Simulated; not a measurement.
**One shape, several levels: doublet RbF+**

We compute a comparison of 3 runs (U-r2SCAN/STO-3G, UB2PLYP/STO-3G, UPBE0/STO-3G) of doublet RbF+. 

The results are computed with an electronic-structure code.

6 further runs of the same task are left out: 4 that didn't finish, 2 set aside as unsound or not needed.

### 1 The system as given

RbF+: 2 atoms, total charge +1, spin state doublet. As SMILES of the parent species, `[F][Rb]`. The coordinates come from a PBE0-D4/def2-TZVP relaxation. That shape belongs to the parent species and isn't relaxed for this state.

Bond lengths: F1–Rb2 2.340 Å.

### 2 A single-point energy at U-r2SCAN/STO-3G (run 1)

Contents of input.yaml:

```yaml
crystal:
  periodic: [false, false, false]
  atoms:
    - symbol: F
      position_ang: [-0.000000, 0.000000, -0.070970]
    - symbol: Rb
      position_ang: [0.000000, -0.000000, 2.268560]
basis:
  gaussian: {orbitals: STO-3G}
total_charge: 1
magnetization: {spin_polarized: true, initial_magnetization: 1}
hamiltonian: {xc: {name: r2SCAN}}
accuracy: high
```

The run is started by

```
$ dft run input.yaml --threads 1 --pin off --max-ram 3480MiB --events-out events.jsonl --progress --plain --runs-dir runs
```

What it wrote:

```text
Warning: RAYON_NUM_THREADS=1 ignored (pool sized by the plan → 1); use --threads N
Functional definition: r2SCAN
  name "r2SCAN"
  parameter k0 = 0.174
  parameter k1 = 0.065
  parameter a1 = 4.9479
  exchange = r2scan_x(k0 = k0, k1 = k1, a1 = a1)
  correlation = r2scan_c
369 factors; integrals over basis functions are off by at most 4.5e-9 eV
mean field evaluation 1: about -81812.6510 eV, gradient 2.8e1 eV
mean field evaluation 2: about -81519.0085 eV, gradient 1.1e2 eV
mean field evaluation 4: about -81834.2062 eV, gradient 6.0e0 eV
mean field evaluation 8: about -81834.5858 eV, gradient 4.7e-3 eV
mean field evaluation 16: about -81834.5858 eV, gradient 5.3e-7 eV
mean field evaluation 32: about -81812.6510 eV, gradient 2.8e1 eV
mean field -81834.58577416 eV, -3007.3655577259 hartree, gradient 9.6e-9 eV, S^2 0.750399; 4 other end points of the search recorded, 0 dependent functions left out
reference -81834.58577526 eV, -3007.3655577661 hartree; 23, 22 occupied and 4, 5 virtual orbitals, 369 factors
Total energy: -81834.58577526 eV, -3007.3655577661 hartree
```

It took 32 s on 1 thread of Arm Neoverse V1, shared host; peak memory 0.29 GiB.

### 3 The energy at UB2PLYP/STO-3G (run 2)

Contents of molecule.yaml:

```yaml
crystal:
  periodic: [false, false, false]
  atoms:
    - {symbol: F, position_ang: [-0.000000, 0.000000, -0.070970]}
    - {symbol: Rb, position_ang: [0.000000, -0.000000, 2.268560]}
basis:
  gaussian:
    orbitals: STO-3G
magnetization:
  spin_polarized: true
  initial_magnetization: 1
accuracy: high
total_charge: 1
hamiltonian:
  xc: {name: B2PLYP}
correlation:
  frozen_orbitals: {F: 1, Rb: 14}
```

The run is started by

```
$ dft run molecule.yaml --threads 1 --pin off --max-ram 3480MiB --events-out events.jsonl --progress --plain --runs-dir runs
```

What it wrote (excerpt; [...] marks lines left out):

```text
Warning: RAYON_NUM_THREADS=1 ignored (pool sized by the plan → 1); use --threads N
Functional definition: B2PLYP
  name "B2PLYP"
[...]
369 factors; integrals over basis functions are off by at most 4.5e-9 eV
[...]
mean field -81821.88330559 eV, -3006.8987506160 hartree, gradient 2.4e-8 eV, S^2 0.750363; 4 other end points of the search recorded, 0 dependent functions left out
15 core orbitals not correlated: weight in the atoms' cores, before any rotation towards them, 1.000 or more for the frozen orbitals, at most 0.000 for the correlated occupied ones
reference -81821.88332059 eV, -3006.8987511672 hartree; 8, 7 occupied and 4, 5 virtual orbitals, 369 factors
second order -0.55030018 eV of doubles, -0.00000000 eV of singles
Total energy: -81822.03190164 eV, -3006.9042114201 hartree
```

Wall time 6.9 s (1 thread of Arm Neoverse V1, shared host); peak memory 0.17 GiB.

### 4 A single-point energy at UPBE0/STO-3G (run 3)

Contents of input.yaml:

```yaml
basis:
  gaussian:
    orbitals: STO-3G
crystal:
  periodic: [false, false, false]
  atoms:
    - {symbol: F, position_ang: [-0.000000, 0.000000, -0.070970]}
    - {symbol: Rb, position_ang: [0.000000, -0.000000, 2.268560]}
total_charge: 1
magnetization:
  spin_polarized: true
  initial_magnetization: 1
hamiltonian:
  xc: pbe0
accuracy: high
```

The run is started by

```
$ dft run input.yaml --threads 1 --pin off --max-ram 3480MiB --events-out events.jsonl --progress --plain --runs-dir runs
```

What it wrote:

```text
Warning: RAYON_NUM_THREADS=1 ignored (pool sized by the plan → 1); use --threads N
Functional definition: PBE0
  name "PBE0"
  parameter a = 0.25
  parameter kappa = 0.804
  parameter beta = 0.06672455060314922
  exchange = (1 - a)*pbe_x(kappa = kappa, mu = beta*pi^2/3) + a*exact_x
  correlation = pbe_c(beta = beta)
369 factors; integrals over basis functions are off by at most 4.5e-9 eV
mean field evaluation 1: about -81804.4110 eV, gradient 2.9e1 eV
mean field evaluation 2: about -81599.2849 eV, gradient 1.5e2 eV
mean field evaluation 4: about -81823.8303 eV, gradient 9.1e0 eV
mean field evaluation 8: about -81824.6539 eV, gradient 5.7e-3 eV
mean field evaluation 16: about -81824.6539 eV, gradient 4.2e-7 eV
mean field evaluation 32: about -81824.3587 eV, gradient 2.3e-1 eV
mean field -81824.65394790 eV, -3007.0005698430 hartree, gradient 2.6e-9 eV, S^2 0.750334; 4 other end points of the search recorded, 0 dependent functions left out
reference -81824.65394926 eV, -3007.0005698928 hartree; 23, 22 occupied and 4, 5 virtual orbitals, 369 factors
Total energy: -81824.65394926 eV, -3007.0005698928 hartree
```

Wall time 4.5 s (1 thread of Arm Neoverse V1, shared host); peak memory 0.16 GiB.

### 5 The series

```
run            level  frozen core orbitals   energy (Eh)   ⟨S²⟩  wall time
  1  U-r2SCAN/STO-3G                     –  -3007.365558  0.750       32 s
  2   UB2PLYP/STO-3G                    15  -3006.904211  0.750      6.9 s
  3     UPBE0/STO-3G                     –  -3007.000570  0.750      4.5 s
```

### 6 Outcome

```
           quantity           value
run 3: total energy  -3007.00057 Eh
        run 3: ⟨S²⟩           0.750
```

Totals of different functionals can't be ranked against each other. In runs 1, 2, 3 the basis is minimal, so the values are rough. In runs 1, 2, 3 relativity is left out where basis or elements ask for it. All runs together took 43 s, the longest 32 s.
